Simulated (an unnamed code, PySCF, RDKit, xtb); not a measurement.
# Which structure has the formula C4H6Na+?

Given the formula C4H6Na+ (charge +1) and nothing else, which arrangement of the atoms is the most stable in the gas at 298.15 K, and what are its properties?

Plan: many cheap relaxations first (GFN2-xTB), then density-functional screening, relaxation at PBE0-D3(BJ)/def2-SVP, vibrations and a final energy. The numbers are computed, not measured.

7 further runs of the same task are left out: 7 set aside as unsound or not needed.

**1. Candidates**

A program enumerates the bonding patterns with one Lewis structure each (two rings at most, one unusual centre or charged pair), with their diastereomers. O–O, O–halogen and N–halogen bonds and N–N–N chains are not drawn. That gives 47 candidates.

c001 C/C=[C+]/[CH2][Na]; c039 [CH2+]/C(C)=[CH]\[Na]; c059 [CH2+][C@@H]1C[C@@H]1[Na]; c071 [CH+]=C[C@H](C)[Na]; c087 CC/C=[C+]/[Na]; c117 [CH+]=[C]([Na])CC; c150 [Na][C@@H]1[CH+]CC1; c168 C/C=C\[CH+][Na]; c187 [Na][CH2][C+]1CC1; c225 [CH2+]C/C=[CH]/[Na]; c228 C[C@@H]1[CH+][C@@H]1[Na]; c241 C=[C+]C[CH2][Na]; c259 [CH2+]/C=C/[CH2][Na]; c278 CC/[C+]=[CH]\[Na]; c304 C=[C+][C@H](C)[Na]; c305 C/[C+]=[C](\C)[Na]; c329 C=C([CH2+])[CH2][Na]; c341 CC/[C+]=[CH]/[Na]; c352 C/[C+]=C/[CH2][Na]; c367 [CH2+][C]1([Na])CC1; c407 [CH+]=C(C)[CH2][Na]; c420 [Na][C+]1CCC1; c446 CC(C)=[C+][Na]; c451 C[C@H]1[CH+][C@@H]1[Na]; c486 [CH+]=CC[CH2][Na]; c508 C/C=[C+]\[CH2][Na]; c519 C=C[C@H]([CH2+])[Na]; c534 [CH2+]/C=[C](/C)[Na]; c541 C=[C]([Na])C[CH2+]; c592 C=CC[CH+][Na]; c594 C[C@]1([Na])[CH+]C1; c642 [CH2+]C/C=[CH]\[Na]; c656 CC/C=[C+]\[Na]; c684 [CH2+]/C=C\[CH2][Na]; c758 [CH2+]/C=[C](\C)[Na]; c767 [CH2+]/[C]([Na])=C/C; c768 [Na][CH+]C1CC1; c804 C[C@@H]1C[C+]1[Na]; c830 [Na][CH]1C[CH+]C1; c870 C[C+]1C[C@@H]1[Na]; and 7 more.

Candidates are built by distance geometry, with a force field where one applies, in up to four conformers (letters a to d). 6 starts with atoms placed at random are added, to find patterns that the rules miss.

**2. Search with GFN2-xTB**

All 82 starts are relaxed the same way. One of them, c774 (atoms placed at random), in full:

start.xyz reads:

```xyz
11
c774
C     -0.308630    -0.613120    -1.544780
C     -0.486110     1.537720     0.175140
C      0.675340    -0.612470    -0.074540
C      0.472570     2.463590    -0.378800
Na    -1.945430    -0.500400     0.929920
H      1.411510     0.343940    -0.377520
H      0.028140    -1.837180     1.347250
H      1.027480    -1.246100    -1.214460
H      0.053390    -0.672440     0.829570
H      0.742120    -0.043900    -1.308830
H      0.672180     1.224620    -1.241750
```

On the command line:

```console
$ xtb start.xyz --gfn 2 --opt --chrg 1
```

Output, cut to the lines that bear on the results:

```text
* xtb version 6.7.1
[...]
          :  # basis functions                  26          :
[...]
          :  # electrons                        22          :
[...]
          :  Hamiltonian                  GFN2-xTB          :
[...]
          :  net charge                          1          :
          :  unpaired electrons                  0          :
[...]
   *** convergence criteria satisfied after 34 iterations ***
[...]
   *** GEOMETRY OPTIMIZATION CONVERGED AFTER 55 ITERATIONS ***
[...]
   *** convergence criteria satisfied after 3 iterations ***
[...]
         ::                     SUMMARY                     ::
         :::::::::::::::::::::::::::::::::::::::::::::::::::::
         :: total energy             -11.271149604011 Eh    ::
         :: gradient norm              0.000479655520 Eh/a0 ::
         :: HOMO-LUMO gap              3.029087904971 eV    ::
         ::.................................................::
         :: SCC energy               -11.510066645304 Eh    ::
         :: -> isotropic ES            0.114222831867 Eh    ::
         :: -> anisotropic ES         -0.007810139264 Eh    ::
         :: -> anisotropic XC          0.023032761040 Eh    ::
         :: -> dispersion             -0.004159051098 Eh    ::
         :: repulsion energy           0.238917041293 Eh    ::
         :: add. restraining           0.000000000000 Eh    ::
         :: total charge               1.000000000000 e     ::
         :::::::::::::::::::::::::::::::::::::::::::::::::::::
[...]
        11        2.0000           -0.5597743             -15.2322 (HOMO)
        12                         -0.4484574             -12.2031 (LUMO)
[...]
          | TOTAL ENERGY              -11.271149604011 Eh   |
          | GRADIENT NORM               0.000479655520 Eh/α |
          | HOMO-LUMO GAP               3.029087904971 eV   |
           -------------------------------------------------
[...]
```

**3. Distinct minima at GFN2-xTB**

82 of the 82 relaxations converged; 22 ended on a minimum already found. 60 distinct structures remain, the lowest 22 here:

| label | start | SMILES after | spin | energy (kcal/mol) | note |
| --- | --- | --- | --- | --- | --- |
| c486c | drawn | [CH2]1[CH2][CH]2[Na][CH]12 ‡ | singlet | 0.0 | bonds changed |
| c150a | drawn | [CH2]1[CH2][CH]2[Na][CH]12 ‡ | singlet | 0.0 | bonds changed |
| c259c | drawn | [CH2][CH]1[Na][CH]1[CH2] ‡ | singlet | 2.0 | bonds changed |
| c305a | drawn | [CH3][C]1[Na][C]1[CH3] ‡ | singlet | 2.0 | bonds changed |
| c990a | drawn | [CH3][C]1[Na][C]1[CH3] ‡ | singlet | 2.4 | bonds changed |
| c993b | drawn | [CH2][CH][CH][CH2].[Na] ‡ | singlet | 2.9 | loosely bound |
| c259b | drawn | [CH2][CH][CH][CH2].[Na] ‡ | singlet | 3.8 | loosely bound |
| c656a | drawn | [CH3][CH2][C]1[CH][Na]1 ‡ | singlet | 4.4 | bonds changed |
| c684b | drawn | [CH2][CH][CH][CH2].[Na] ‡ | singlet | 4.6 | loosely bound |
| c592a | drawn | [CH2][CH][CH]([CH2])[Na] ‡ | singlet | 4.7 | bonds changed |
| c767a | drawn | [CH2][C][CH][CH3].[Na] ‡ | singlet | 6.8 | loosely bound |
| c367a | drawn | [CH2]1[CH2][C]12[CH2][Na]2 ‡ | singlet | 7.0 | bonds changed |
| c187a | drawn | [CH2]1[CH2][C]12[CH2][Na]2 ‡ | singlet | 7.1 | bonds changed |
| c304a | drawn | [CH3][CH][C]1[CH2][Na]1 ‡ | singlet | 7.3 | bonds changed |
| c656b | drawn | [CH3][CH2][C][CH][Na] ‡ | singlet | 8.1 | bonds changed |
| c117b | drawn | [CH3][CH2][C][CH][Na] ‡ | singlet | 8.2 | bonds changed |
| c541a | drawn | [H]1[CH][C]2[CH2][CH2]2[Na]1 ‡ | singlet | 8.4 | bonds changed |
| c329b | drawn | [CH2][C]1[CH2][CH2]1.[Na] ‡ | singlet | 8.5 | loosely bound |
| c001b | drawn | [CH3][CH][C][CH2][Na] ‡ | singlet | 10.3 |  |
| c508a | drawn | [CH3][CH][C][CH2][Na] ‡ | singlet | 10.3 |  |
| c886a | drawn | [CH2][C][CH][CH3].[Na] ‡ | singlet | 11.0 | loosely bound |
| c241b | drawn | [CH2][C]1[CH2][CH2]1.[Na] ‡ | singlet | 12.0 | loosely bound |

‡ marks the bonded skeleton alone, with all bonds drawn single: no Lewis structure was assigned that passes a check against the bond lengths.

**4. Single points on the low minima**

A choice of the minima (the low ones first, few conformers of a pattern, up to a cap) and the lowest that fell apart get a single point at r2SCAN-D4/def2-SVP on the tight-binding geometry, and one at HF/STO-3G for comparison. The lowest singlets are also tried as triplets at the same geometry (label ending in t). Within 25 kcal/mol but not screened, among others: c117b, c329b, c001b, c508a, c886a, c241b, c993a, c945a, c407c, c228a and 6 more. The first, c486c:

input.yaml reads:

```yaml
crystal:
  periodic: [false, false, false]
  atoms:
    - {symbol: C, position_ang: [-1.717699, -1.325586, 0.792231]}
    - {symbol: C, position_ang: [-1.644327, -0.263268, -0.025331]}
    - {symbol: C, position_ang: [-0.737960, 0.509888, 0.892479]}
    - {symbol: C, position_ang: [-0.822874, -0.714137, 1.834954]}
    - {symbol: Na, position_ang: [-0.002982, -1.945670, -0.946772]}
    - {symbol: H, position_ang: [-2.378658, -2.184297, 0.835571]}
    - {symbol: H, position_ang: [-2.224022, 0.052212, -0.885811]}
    - {symbol: H, position_ang: [-1.210364, 1.403594, 1.300155]}
    - {symbol: H, position_ang: [0.254361, 0.773674, 0.521403]}
    - {symbol: H, position_ang: [0.115783, -1.223895, 2.060918]}
    - {symbol: H, position_ang: [-1.343781, -0.504935, 2.769286]}
basis:
  gaussian:
    orbitals: def2-SVP
total_charge: 1
hamiltonian:
  xc: r2scan
  dispersion: d4
scf:
  lower_state_search: "off"
```

On the command line:

```console
$ dft run input.yaml --threads 2 --pin off --max-ram 4350MiB --events-out events.jsonl --progress --plain --runs-dir runs
```

Output, cut to the lines that bear on the results:

```text
Warning: RAYON_NUM_THREADS=2 ignored (pool sized by the plan → 2); use --threads N
Functional definition: r2SCAN
  name "r2SCAN"
[...]
1155 factors; their error is unknown
[...]
mean field -8647.16454036 eV, -317.7774355997 hartree, gradient 2.6e-6 eV, S^2 0.000000; 0 other end points of the search recorded, 0 dependent functions left out
reference -8647.16456211 eV, -317.7774363989 hartree; 20, 20 occupied and 81, 81 virtual orbitals, 1155 factors
Total energy: -8647.20769650 eV, -317.7790215585 hartree
Checks for a lower state left out: stability, starts, cluster_reference, orbital_swaps, neighbouring_geometries, increment
```

It took 4.8 s on 2 threads of Intel Xeon at 2.50GHz (Skylake/Cascade Lake), shared host.

Relative energies in kcal/mol, each column from its lowest structure that stays in one piece:

| label | SMILES | spin | GFN2-xTB | HF/STO-3G | r2SCAN-D4/def2-SVP |
| --- | --- | --- | --- | --- | --- |
| c259c | [CH2][CH]1[Na][CH]1[CH2] ‡ | singlet | 2.0 | 13.1 | 0.0 |
| c993b | [CH2][CH][CH][CH2].[Na] ‡ | singlet | 2.9 | 22.4 | 2.7 |
| c259b | [CH2][CH][CH][CH2].[Na] ‡ | singlet | 3.8 | 22.5 | 3.3 |
| c592a | [CH2][CH][CH]([CH2])[Na] ‡ | singlet | 4.7 | 15.3 | 3.5 |
| c305a | [CH3][C]1[Na][C]1[CH3] ‡ | singlet | 2.0 | 0.0 | 7.5 |
| c990a | [CH3][C]1[Na][C]1[CH3] ‡ | singlet | 2.4 | 0.2 | 7.7 |
| c684b | [CH2][CH][CH][CH2].[Na] ‡ | singlet | 4.6 | 25.9 | 8.3 |
| c150a | [CH2]1[CH2][CH]2[Na][CH]12 ‡ | singlet | 0.0 | 0.8 | 12.6 |
| c486c | [CH2]1[CH2][CH]2[Na][CH]12 ‡ | singlet | 0.0 | 0.7 | 12.7 |
| c304a | [CH3][CH][C]1[CH2][Na]1 ‡ | singlet | 7.3 | 22.5 | 13.1 |
| c767a | [CH2][C][CH][CH3].[Na] ‡ | singlet | 6.8 | 30.3 | 14.4 |
| c656a | [CH3][CH2][C]1[CH][Na]1 ‡ | singlet | 4.4 | 8.1 | 15.0 |
| c656b | [CH3][CH2][C][CH][Na] ‡ | singlet | 8.1 | 10.6 | 16.5 |
| c367a | [CH2]1[CH2][C]12[CH2][Na]2 ‡ | singlet | 7.0 | 19.1 | 17.3 |
| c187a | [CH2]1[CH2][C]12[CH2][Na]2 ‡ | singlet | 7.1 | 19.8 | 17.3 |
| c541a | [H]1[CH][C]2[CH2][CH2]2[Na]1 ‡ | singlet | 8.4 | 24.7 | 19.4 |
| c486a | [CH2][CH2].[CH][CH].[Na] ‡ | singlet | 41.6 | 74.9 | 49.9 |
| c259bt | [CH2][CH][CH][CH2].[Na] ‡ | triplet | – | – | 71.1 |
| c259ct | [CH2][CH]1[Na][CH]1[CH2] ‡ | triplet | – | – | 73.7 |
| c993bt | [CH2][CH][CH][CH2].[Na] ‡ | triplet | – | – | 74.4 |

‡ marks the bonded skeleton alone, with all bonds drawn single: no Lewis structure was assigned that passes a check against the bond lengths.

Measured from c259c, GFN2-xTB misplaces c486c by 15 kcal/mol against r2SCAN-D4/def2-SVP, so minima dropped on its energies alone could hide the lowest isomer.

**5. Refinement at PBE0-D3(BJ)/def2-SVP**

6 candidates are relaxed at PBE0-D3(BJ)/def2-SVP (chosen among the lowest in one piece). The first, c259c:

input.yaml reads:

```yaml
crystal:
  periodic: [false, false, false]
  atoms:
    - {symbol: C, position_ang: [-1.377508, -0.973472, 2.464812]}
    - {symbol: C, position_ang: [-1.606216, -0.631063, 1.198019]}
    - {symbol: C, position_ang: [-0.660862, -0.860012, 0.116028]}
    - {symbol: C, position_ang: [-0.942019, -0.648137, -1.168431]}
    - {symbol: Na, position_ang: [-2.033434, -2.974496, 0.350811]}
    - {symbol: H, position_ang: [-0.444086, -1.437655, 2.760648]}
    - {symbol: H, position_ang: [-2.053376, -0.695964, 3.257062]}
    - {symbol: H, position_ang: [-2.487608, -0.041427, 0.947788]}
    - {symbol: H, position_ang: [0.359014, -1.102157, 0.413930]}
    - {symbol: H, position_ang: [-1.912103, -0.274822, -1.476232]}
    - {symbol: H, position_ang: [-0.187118, -0.728088, -1.933609]}
basis:
  gaussian:
    orbitals: def2-SVP
total_charge: 1
hamiltonian:
  xc: pbe0
  dispersion: d3bj
scf:
  lower_state_search: off
relax:
  f_tol: 0.003
```

On the command line:

```console
$ dft run input.yaml --threads 2 --pin off --max-ram 4350MiB --events-out events.jsonl --progress --plain --runs-dir runs
```

Output, cut to the lines that bear on the results:

```text
Warning: RAYON_NUM_THREADS=2 ignored (pool sized by the plan → 2); use --threads N
[...]
Functional definition: PBE0
  name "PBE0"
[...]
1138 factors; integrals over basis functions are off by at most 3.8e-4 eV
[...]
mean field -8643.22728917 eV, -317.6327442872 hartree, gradient 3.6e-6 eV, S^2 0.000000; 0 other end points of the search recorded, 0 dependent functions left out
[...]
Atom 7 at    -2.535545    -0.092555     0.952241 Å, force    -0.000220    -0.001514     0.000190 eV/Å
Atom 8 at     0.356766    -1.173567     0.392831 Å, force    -0.000868    -0.001146    -0.000567 eV/Å
Atom 9 at    -1.899062    -0.200432    -1.498623 Å, force     0.000408    -0.001015    -0.000897 eV/Å
Atom 10 at    -0.186611    -0.779272    -1.965074 Å, force    -0.001462     0.001385     0.001241 eV/Å
Dipole moment:    -0.501728    -1.253541    -0.171957 e Å
Checks for a lower state left out: stability, starts, cluster_reference, orbital_swaps, neighbouring_geometries, increment
```

Wall time 67 s (2 threads of Intel Xeon at 2.50GHz (Skylake/Cascade Lake), shared host).

Energy change by step (eV): 0.0000, -0.0186, -0.0760, -0.0839, -0.0853, -0.0855, -0.0855, -0.0856, -0.0856.

After the run. Bond lengths: C1–C2 1.346 Å, C2–C3 1.464 Å, C3–C4 1.346 Å, C3–Na5 2.639 Å, C1–H6 1.096 Å, C1–H7 1.093 Å, C2–H8 1.099 Å, C3–H9 1.099 Å, C4–H10 1.096 Å, C4–H11 1.093 Å. Some angles: C1–C2–C3 124.1°, C2–C3–C4 124.1°, C2–C3–Na5 73.9°, C4–C3–Na5 95.9°, C1–C2–H8 119.2°, C3–C2–H8 116.7°, C2–C1–H6 121.5°, C2–C1–H7 121.4°, C2–C3–H9 116.7°, C4–C3–H9 119.2°.

**6. The relaxed candidates**

| label | spin | r2SCAN-D4/def2-SVP (kcal/mol) | PBE0-D3(BJ)/def2-SVP, relaxed (kcal/mol) | time | note |
| --- | --- | --- | --- | --- | --- |
| c259c | singlet | 0.0 | 0.0 | 67 s |  |
| c993b | singlet | 2.7 | 0.0 | 73 s | same minimum as c259c |
| c259b | singlet | 3.3 | 0.0 | 2.3 min | same minimum as c259c |
| c592a | singlet | 3.5 | 2.9 | 96 s | rearranged to [CH2][CH]1[Na][CH]1[CH2] ‡ |
| c305a | singlet | 7.5 | 8.1 | 45 s |  |
| c990a | singlet | 7.7 | 8.1 | 3.2 min | same minimum as c305a |

‡ marks the bonded skeleton alone, with all bonds drawn single: no Lewis structure was assigned that passes a check against the bond lengths.

c259c: Bond lengths: C1–C2 1.346 Å, C2–C3 1.464 Å, C3–C4 1.346 Å, C3–Na5 2.639 Å, C1–H6 1.096 Å, C1–H7 1.093 Å, C2–H8 1.099 Å, C3–H9 1.099 Å, C4–H10 1.096 Å, C4–H11 1.093 Å. Some angles: C1–C2–C3 124.1°, C2–C3–C4 124.1°, C2–C3–Na5 73.9°, C4–C3–Na5 95.9°, C1–C2–H8 119.2°, C3–C2–H8 116.7°, C2–C1–H6 121.5°, C2–C1–H7 121.4°, C2–C3–H9 116.7°, C4–C3–H9 119.2°.

c993b: Bond lengths: C1–C2 1.346 Å, C2–C3 1.464 Å, C3–C4 1.346 Å, C2–Na5 2.638 Å, C1–H6 1.093 Å, C1–H7 1.096 Å, C2–H8 1.099 Å, C3–H9 1.099 Å, C4–H10 1.096 Å, C4–H11 1.093 Å. Some angles: C1–C2–C3 124.1°, C1–C2–Na5 96.0°, C3–C2–Na5 73.9°, C2–C3–C4 124.1°, C1–C2–H8 119.2°, C3–C2–H8 116.7°, Na5–C2–H8 101.1°, C2–C1–H6 121.4°, C2–C1–H7 121.5°, C2–C3–H9 116.7°.

c259b: Bond lengths: C1–C2 1.346 Å, C2–C3 1.464 Å, C3–C4 1.346 Å, C2–Na5 2.638 Å, C1–H6 1.096 Å, C1–H7 1.093 Å, C2–H8 1.099 Å, C3–H9 1.099 Å, C4–H10 1.093 Å, C4–H11 1.096 Å. Some angles: C1–C2–C3 124.1°, C1–C2–Na5 95.9°, C3–C2–Na5 73.9°, C2–C3–C4 124.1°, C1–C2–H8 119.2°, C3–C2–H8 116.7°, Na5–C2–H8 101.2°, C2–C1–H6 121.5°, C2–C1–H7 121.4°, C2–C3–H9 116.8°.

c592a: Bond lengths: C1–C2 1.346 Å, C2–C3 1.476 Å, C3–C4 1.346 Å, C2–Na5 2.670 Å, C1–H6 1.093 Å, C1–H7 1.096 Å, C2–H8 1.097 Å, C3–H9 1.096 Å, C4–H10 1.098 Å, C4–H11 1.093 Å. Some angles: C1–C2–C3 126.6°, C1–C2–Na5 90.0°, C3–C2–Na5 75.5°, C2–C3–C4 126.8°, C1–C2–H8 118.0°, C3–C2–H8 115.4°, Na5–C2–H8 107.9°, C2–C1–H6 120.8°, C2–C1–H7 122.6°, C2–C3–H9 115.2°.

**7. Are they minima? Harmonic frequencies**

The lowest few in one piece go on as finalists. Harmonic vibrations at PBE0-D3(BJ)/def2-SVP test each finalist and give the zero-point energy and the thermal terms. The first, c259c:

input.yaml reads:

```yaml
crystal:
  periodic: [false, false, false]
  atoms:
    - symbol: C
      position_ang: [-1.359830, -0.939309, 2.490039]
    - symbol: C
      position_ang: [-1.590945, -0.591962, 1.209919]
    - symbol: C
      position_ang: [-0.646191, -0.819961, 0.115128]
    - symbol: C
      position_ang: [-0.931061, -0.607059, -1.183445]
    - symbol: Na
      position_ang: [-2.053067, -3.040806, 0.342225]
    - symbol: H
      position_ang: [-0.408149, -1.386772, 2.799547]
    - symbol: H
      position_ang: [-2.091621, -0.735597, 3.276039]
    - symbol: H
      position_ang: [-2.535545, -0.092555, 0.952241]
    - symbol: H
      position_ang: [0.356766, -1.173567, 0.392831]
    - symbol: H
      position_ang: [-1.899062, -0.200432, -1.498623]
    - symbol: H
      position_ang: [-0.186611, -0.779272, -1.965074]
basis:
  gaussian:
    orbitals: def2-SVP
scf:
  lower_state_search: "off"
phonons: {}
total_charge: 1
hamiltonian:
  xc: pbe0
  dispersion: d3bj
```

On the command line:

```console
$ dft run input.yaml --threads 2 --pin off --max-ram 4350MiB --events-out events.jsonl --progress --plain --runs-dir runs
```

Output, cut to the lines that bear on the results:

```text
Warning: RAYON_NUM_THREADS=2 ignored (pool sized by the plan → 2); use --threads N
[... 2 set-up lines as earlier in the session ...]
[...]
1140 factors; integrals over basis functions are off by at most 3.7e-4 eV
[...]
mean field -8643.31196407 eV, -317.6358560323 hartree, gradient 7.2e-6 eV, S^2 0.000000; 0 other end points of the search recorded, 0 dependent functions left out
[...]
Atom 10 at    -0.186611    -0.779272    -1.965074 Å, force    -0.001446     0.001381     0.001225 eV/Å
Dipole moment:    -0.501728    -1.253541    -0.171958 e Å
Vibrations: 58.44 153.64 158.54 225.46 293.97 513.77 560.81 796.22 895.52 983.88 989.03 991.29 1013.73 1065.27 1213.68 1297.92 1298.99 1393.12 1450.42 1657.51 1722.90 3150.83 3157.92 3161.10 3162.58 3273.60 3273.65 cm⁻¹, zero-point energy 2.350356 eV
Checks for a lower state left out: stability, starts, cluster_reference, orbital_swaps, neighbouring_geometries, increment
```

Run time: 4.4 min. Hardware: 2 threads of Intel Xeon at 2.50GHz (Skylake/Cascade Lake), shared host.

**8. Zero-point energy and free-energy terms**

At 298.15 K and 1 atm, ideal gas, rigid rotor and harmonic oscillator:

| label | SMILES | spin | point group | lowest mode (cm⁻¹) | zero-point (kcal/mol) | G − E (kcal/mol) |
| --- | --- | --- | --- | --- | --- | --- |
| c259c | [CH2][CH]1[Na][CH]1[CH2] ‡ | singlet | C2 | 58 | 54.2 | 34.9 |
| c592a | [CH2][CH]1[Na][CH]1[CH2] ‡ | singlet | C1 | 51 | 54.1 | 34.0 |
| c305a | [CH3][C]1[Na][C]1[CH3] ‡ | singlet | C2v | 48 | 53.2 | 32.7 |

Chiral structures get −RT ln 2 for their mirror image.

‡ marks the bonded skeleton alone, with all bonds drawn single: no Lewis structure was assigned that passes a check against the bond lengths.

**9. Last filter: a higher level**

Single points at CCSD(T)/def2-SVP + MP2/def2-TZVPP - MP2/def2-SVP on the refined geometries decide the order.

c259c, CCSD(T)/def2-SVP:

input.yaml reads:

```yaml
crystal:
  periodic: [false, false, false]
  atoms:
    - {symbol: C, position_ang: [-1.359830, -0.939309, 2.490039]}
    - {symbol: C, position_ang: [-1.590945, -0.591962, 1.209919]}
    - {symbol: C, position_ang: [-0.646191, -0.819961, 0.115128]}
    - {symbol: C, position_ang: [-0.931061, -0.607059, -1.183445]}
    - {symbol: Na, position_ang: [-2.053067, -3.040806, 0.342225]}
    - {symbol: H, position_ang: [-0.408149, -1.386772, 2.799547]}
    - {symbol: H, position_ang: [-2.091621, -0.735597, 3.276039]}
    - {symbol: H, position_ang: [-2.535545, -0.092555, 0.952241]}
    - {symbol: H, position_ang: [0.356766, -1.173567, 0.392831]}
    - {symbol: H, position_ang: [-1.899062, -0.200432, -1.498623]}
    - {symbol: H, position_ang: [-0.186611, -0.779272, -1.965074]}
basis:
  gaussian:
    orbitals: def2-SVP
total_charge: 1
correlation:
  method: ccsd_t
  frozen_orbitals: {H: 0, C: 1, Na: 1}
```

On the command line:

```console
$ dft run input.yaml --threads 2 --pin off --max-ram 4350MiB --events-out events.jsonl --progress --plain --runs-dir runs
```

Output, cut to the lines that bear on the results:

```text
Warning: RAYON_NUM_THREADS=2 ignored (pool sized by the plan → 2); use --threads N
Functional definition: HF
  name "HF"
[...]
1030 factors; integrals over basis functions are off by at most 1.3e-3 eV
[...]
mean field -8611.06944914 eV, -316.4509654634 hartree, gradient 6.8e-6 eV, S^2 0.000000; 0 other end points of the search recorded, 0 dependent functions left out; unrestricted orbitals would lower it
5 core orbitals not correlated: weight in the atoms' cores, before any rotation towards them, 1.000 or more for the frozen orbitals, at most 0.000 for the correlated occupied ones
reference -8611.06944914 eV, -316.4509654634 hartree; 15, 15 occupied and 81, 81 virtual orbitals, 1030 factors
second order -14.59554297 eV of doubles, -0.00000000 eV of singles
cycle   1  -15.26833992 eV  change   -6.7e-1 eV  update   8.9e-2
[...]
cycle   9  -15.82128879 eV  change    1.9e-5 eV  update   2.8e-5
perturbative correction -0.60763795 eV, -0.0223302827 hartree
Total energy: -8627.49837588 eV, -317.0547173851 hartree
```

Run time: 20 s. Hardware: 2 threads of Intel Xeon at 2.50GHz (Skylake/Cascade Lake), shared host; peak memory 0.49 GiB.

**10. c259c at MP2/def2-TZVPP**

Edit input.yaml of step 9 so:

```diff
@@ -1 +1,4 @@
+basis:
+  gaussian:
+    orbitals: def2-TZVPP
 crystal:
@@ -14,8 +17,5 @@
     - {symbol: H, position_ang: [-0.186611, -0.779272, -1.965074]}
-basis:
-  gaussian:
-    orbitals: def2-SVP
+correlation:
+  method: mp2
+  frozen_orbitals: {H: 0, C: 1, Na: 1}
 total_charge: 1
-correlation:
-  method: ccsd_t
-  frozen_orbitals: {H: 0, C: 1, Na: 1}
```

On the command line:

```console
$ dft run input.yaml --threads 2 --pin off --max-ram 4350MiB --events-out events.jsonl --progress --plain --runs-dir runs
```

Output, cut to the lines that bear on the results:

```text
Warning: RAYON_NUM_THREADS=2 ignored (pool sized by the plan → 2); use --threads N
[... 2 set-up lines as earlier in the session ...]
[...]
1511 factors; integrals over basis functions are off by at most 8.9e-4 eV
[...]
mean field -8617.28152069 eV, -316.6792548821 hartree, gradient 4.7e-6 eV, S^2 0.000000; 0 other end points of the search recorded, 0 dependent functions left out; unrestricted orbitals would lower it
[...]
5 core orbitals not correlated: weight in the atoms' cores, before any rotation towards them, 1.000 or more for the frozen orbitals, at most 0.000 for the correlated occupied ones
reference -8617.28152069 eV, -316.6792548821 hartree; 15, 15 occupied and 220, 220 virtual orbitals, 1511 factors
second order -22.06002196 eV of doubles, -0.00000000 eV of singles
Total energy: -8639.34154265 eV, -317.4899457362 hartree
```

It took 16 s on 2 threads of Intel Xeon at 2.50GHz (Skylake/Cascade Lake), shared host; peak memory 0.59 GiB.

(Continued in part 2 of 2.)
